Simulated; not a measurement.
# Al2O3 (R-3): single point in Python

What energy and properties does Al2O3 (R-3) have at the given structure? Wanted for Al2O3 (R-3): a single point.

Program: the Python package of the program. Level of theory: DFT LDA, plane waves, PAW. These are calculated values, not measurements.

## (1) Starting point

It takes space group R-3 (No. 148, trigonal). Conventional cell: a = 4.798 Å, b = 4.798 Å, c = 13.388 Å, α = 90.00°, β = 90.00°, γ = 120.00°. Around Al (site symmetry -3) lie 6 O at 1.91 Å. Al (site symmetry -3) has 6 O at 1.92 Å as nearest neighbours. Around Al (site symmetry 3) lie 6 O at 1.83 to 2.00 Å. O (site symmetry 1) is surrounded by 4 Al at 1.83 to 2.00 Å.

The script holds or builds the structure itself.

## (2) Script

Contents of scf.py:

```python
'''Single point of Al2O3.'''

from pathlib import Path

import dft as az
from pymatgen.core import Structure
from pymatgen.symmetry.analyzer import SpacegroupAnalyzer

lattice = az.Lattice.of(
    [2.39880001, 1.38494783, 4.4627087],
    [-2.39880001, 1.38494783, 4.4627087],
    [0.0, -2.76989567, 4.4627087],
)
sites = [
    ('Al', [0.0, 0.0, 0.0]),
    ('Al', [0.5, 0.5, 0.5]),
    ('Al', [0.69319815, 0.69319815, 0.69319815]),
    ('Al', [0.30680185, 0.30680185, 0.30680185]),
    ('O', [0.39603771, 0.10797252, 0.72036147]),
    ('O', [0.89202748, 0.27963853, 0.60396229]),
    ('O', [0.27963853, 0.60396229, 0.89202748]),
    ('O', [0.72036147, 0.39603771, 0.10797252]),
    ('O', [0.10797252, 0.72036147, 0.39603771]),
    ('O', [0.60396229, 0.89202748, 0.27963853]),
]
crystal = az.Crystal(lattice=lattice)
for symbol, position in sites:
    crystal = crystal.atom(symbol, position)

# settings of the run
setup = (
    crystal.calculation()
    .functional('lda')
    .kpoints(4, 4, 4)
    .occupations('Fixed')
    .band_table()
    .populations()
)
def show(event):
    row = event['data']
    if event['event'] == 'scf_iter' and row.get('harris_foulkes_ev') is not None:
        print(f'  iteration {row["iter"]:3d}  Harris-Foulkes {row["harris_foulkes_ev"]:.5f} eV  residual {row["dr2_ev"]:.2e}')


outcome = setup.session().plan().execute(on_event=show)
r = outcome.report

energy = r['free_energy_ev']
print('Al2O3: {:.6f} eV = {:.6f} Ry = {:.6f} Ha'.format(energy, energy / 13.605693, energy / 27.211386))
print('Fermi level {:.4f} eV, {} k-points, {} symmetry operations'.format(r['fermi_energy_ev'], r['n_kpoints'], r['n_symmetry_ops']))

print('band  energy (eV)  occupation, at k =', r['kpoints_frac'][0])
for band, (e, occ) in enumerate(zip(r['eigenvalues_ev'][0], r['occupations'][0]), start=1):
    print(f'{band:4d} {e:12.4f} {occ:9.4f}')

files = Path(outcome.write_results('tables'))
print((files / 'populations.tsv').read_text())

final = Structure(outcome.lattice.cell_ang, [s.symbol for s in outcome.lattice.sites], [s.position_frac for s in outcome.lattice.sites])
analyser = SpacegroupAnalyzer(final, symprec=0.01)
standard = analyser.get_conventional_standard_structure()
print(analyser.get_crystal_system(), analyser.get_space_group_symbol(), len(standard), 'atoms in the conventional cell')
print('a b c (A):', [round(x, 4) for x in standard.lattice.abc], ' angles:', [round(x, 2) for x in standard.lattice.angles])
print(f'mass density {float(final.density):.3f} g/cm^3')
```

## (3) Launch

Run with:

```sh
$ python scf.py
```

Output:

```text
DeckWarning: basis.ecutwfc = 420 eV, auto-derived from the records' recommended cutoffs: set by Al (normal level)
  iteration   1  Harris-Foulkes -5399.08184 eV  residual 2.13e-01
  iteration   2  Harris-Foulkes -5399.01828 eV  residual 5.65e-03
  iteration   3  Harris-Foulkes -5399.01666 eV  residual 1.85e-03
  iteration   4  Harris-Foulkes -5399.01602 eV  residual 1.73e-05
  iteration   5  Harris-Foulkes -5399.01602 eV  residual 3.29e-07
  iteration   6  Harris-Foulkes -5399.01602 eV  residual 1.83e-08
Al2O3: -5399.016019 eV = -396.820362 Ry = -198.410181 Ha
Fermi level 6.6183 eV, 14 k-points, 6 symmetry operations
band  energy (eV)  occupation, at k = [0.0, 0.0, 0.0]
   1     -12.3651    2.0000
   2      -9.8915    2.0000
   3      -9.5344    2.0000
   4      -9.5344    2.0000
   5      -9.5209    2.0000
   6      -9.5209    2.0000
   7      -0.0583    2.0000
   8       1.0723    2.0000
   9       1.4868    2.0000
  10       1.4868    2.0000
  11       1.7698    2.0000
  12       2.1032    2.0000
  13       2.1032    2.0000
  14       3.5176    2.0000
  15       3.7906    2.0000
  16       5.2213    2.0000
  17       5.2213    2.0000
  18       5.6298    2.0000
  19       5.6298    2.0000
  20       5.8459    2.0000
  21       5.8459    2.0000
  22       6.5789    2.0000
  23       6.6083    2.0000
  24       6.6083    2.0000
  25      12.6076    0.0000
  26      15.4755    0.0000
  27      17.2803    0.0000
  28      18.1240    0.0000
  29      18.1496    0.0000
  30      18.1496    0.0000
  31      18.8093    0.0000
  32      19.1745    0.0000
  33      19.1745    0.0000
  34      19.5806    0.0000
# site	symbol	l	j	q
# orbitals = lowdin
# n_electrons = 48.000000
# spilling = 0.008517
0	Al	0_3S	-	0.489520
0	Al	1_3P	-	1.267008
1	Al	0_3S	-	0.496473
1	Al	1_3P	-	1.254547
2	Al	0_3S	-	0.486328
2	Al	1_3P	-	1.244561
3	Al	0_3S	-	0.486328
3	Al	1_3P	-	1.244561
4	O	0_2S	-	1.607079
4	O	1_2P	-	5.163227
5	O	0_2S	-	1.607079
5	O	1_2P	-	5.163227
6	O	0_2S	-	1.607079
6	O	1_2P	-	5.163227
7	O	0_2S	-	1.607079
7	O	1_2P	-	5.163227
8	O	0_2S	-	1.607079
8	O	1_2P	-	5.163227
9	O	0_2S	-	1.607079
9	O	1_2P	-	5.163227
trigonal R-3 30 atoms in the conventional cell
a b c (A): [4.7976, 4.7976, 13.3881]  angles: [90.0, 90.0, 120.0]
mass density 3.807 g/cm^3
```

(Warnings from the package without file and line.)

It took 3.3 s on 1 thread of Intel Xeon Platinum 8259CL at 2.50GHz (Skylake/Cascade Lake), shared host; peak memory 0.46 GiB.

Lines on the test bed's own set-up are left out of the output.

## (4) The run's own record

From the engine's report, whether the script printed it or not:

```csv
item,value
SCF cycles in all,6
k-points solved,14
plane waves,1725
bands,34
valence electrons,48
free energy (eV),-5399.01602
Fermi level (eV),6.618
"lowest empty less highest filled level on the mesh, by band count (eV)",5.989
```

## (5) Again, from the shell

Run from a file, the same calculation prints its log.

Contents of input.yaml:

```yaml
crystal:
  lattice:
    - [2.39880001, 1.38494783, 4.4627087]
    - [-2.39880001, 1.38494783, 4.4627087]
    - [0.0, -2.76989567, 4.4627087]
  atoms:
    - { symbol: Al, position: [0.0, 0.0, 0.0] }
    - { symbol: Al, position: [0.5, 0.5, 0.5] }
    - { symbol: Al, position: [0.69319815, 0.69319815, 0.69319815] }
    - { symbol: Al, position: [0.30680185, 0.30680185, 0.30680185] }
    - { symbol: O, position: [0.39603771, 0.10797252, 0.72036147] }
    - { symbol: O, position: [0.89202748, 0.27963853, 0.60396229] }
    - { symbol: O, position: [0.27963853, 0.60396229, 0.89202748] }
    - { symbol: O, position: [0.72036147, 0.39603771, 0.10797252] }
    - { symbol: O, position: [0.10797252, 0.72036147, 0.39603771] }
    - { symbol: O, position: [0.60396229, 0.89202748, 0.27963853] }
kpoints:
  mp_grid: { grid: [4, 4, 4] }
hamiltonian:
  xc: lda
scf:
  occupations: { method: fixed }
output:
  populations: true
  eigenvalues: true
```

Run with:

```sh
$ dft run input.yaml --threads 1 --pin off --max-ram 3072MiB --backend cpu --events-out ev --progress --plain --runs-dir out
```

Output, shortened:

```text
Warning: RAYON_NUM_THREADS=1 ignored (pool sized by the plan → 1); use --threads N
[...]
Pseudopotentials: kind: paw
Pseudopotential: Al, paw, valence charge 3, recommended cutoff 420 eV (normal), Al.paw
Pseudopotential: O, paw, valence charge 6, recommended cutoff 420 eV (normal), O.paw
Functional definition: SPW92
[...]
Crystal: 10 atoms, lattice volume = 88.956 Å³
Basis set: ecut = 420 eV, 1725 PW (Γ)
Bands: 34, of which v1, the nominal top of the filled ones, is band 24 counted from 1 (23 counted from 0)
Symmetry: 6 space group operations
Space group: R-3 (ITA 148), of the structure as read, at distance tolerance 4.5e-5 Å
k-points: 14 of 64
[...]
SCF iter   1: F=—  HF=-5399.081841 eV  |F-HF|=—  |Δ(HF+E_count)|=         —  Δρ=1.66e-2  dr2=2.13e-1  ethr=1.77e-3  ⟨swp⟩=5.7  Hψ=1969  notcnv=0  defer=111
[...]
SCF iter   6: F=-5399.016019 eV  HF=-5399.016019 eV  |F-HF|=3.34e-9  |Δ(HF+E_count)|=   5.94e-8  Δρ=4.12e-6  dr2=1.83e-8  ethr=2.08e-10  ⟨swp⟩=11.9  Hψ=2285  notcnv=0
[...]
SCF converged after 6 iterations
Free energy (F): -5399.016019 eV
[...]
E sigma→0 (E₀):  -5399.016019 eV
Fermi energy:    6.618339 eV
[...]
--- Band table (eV; the first three rows and the last of 14) ---
[...]
--- Löwdin populations: 10 sites ---
  site symbol       q [e]
     0     Al      1.7565
     1     Al      1.7510
     2     Al      1.7309
     3     Al      1.7309
     4      O      6.7703
     5      O      6.7703
     6      O      6.7703
     7      O      6.7703
     8      O      6.7703
     9      O      6.7703
  spilling = 0.008517 (of n_electrons = 48.000000)
```

It took 2.4 s on 1 thread of Intel Xeon Platinum 8259CL at 2.50GHz (Skylake/Cascade Lake), shared host; peak memory 0.37 GiB.

Script and command line differ by 0.000 meV in the energy.

## (6) Results

```
       quantity                              value
    free energy  -5399.0160 eV (-539.9016 eV/atom)
gap on the mesh                            5.99 eV
```

What this shows: On the mesh the gap is 5.99 eV; the true edges may lie between its points. Semilocal functionals usually give gaps below the measured ones. Notes:
- The zero of the levels is a convention of the potentials, so an absolute Fermi energy is no work function.
- The structure comes from a database of computed cells and needn't be a stable or known phase.
- Gaps and levels are Kohn-Sham values on a finite set of k-points.
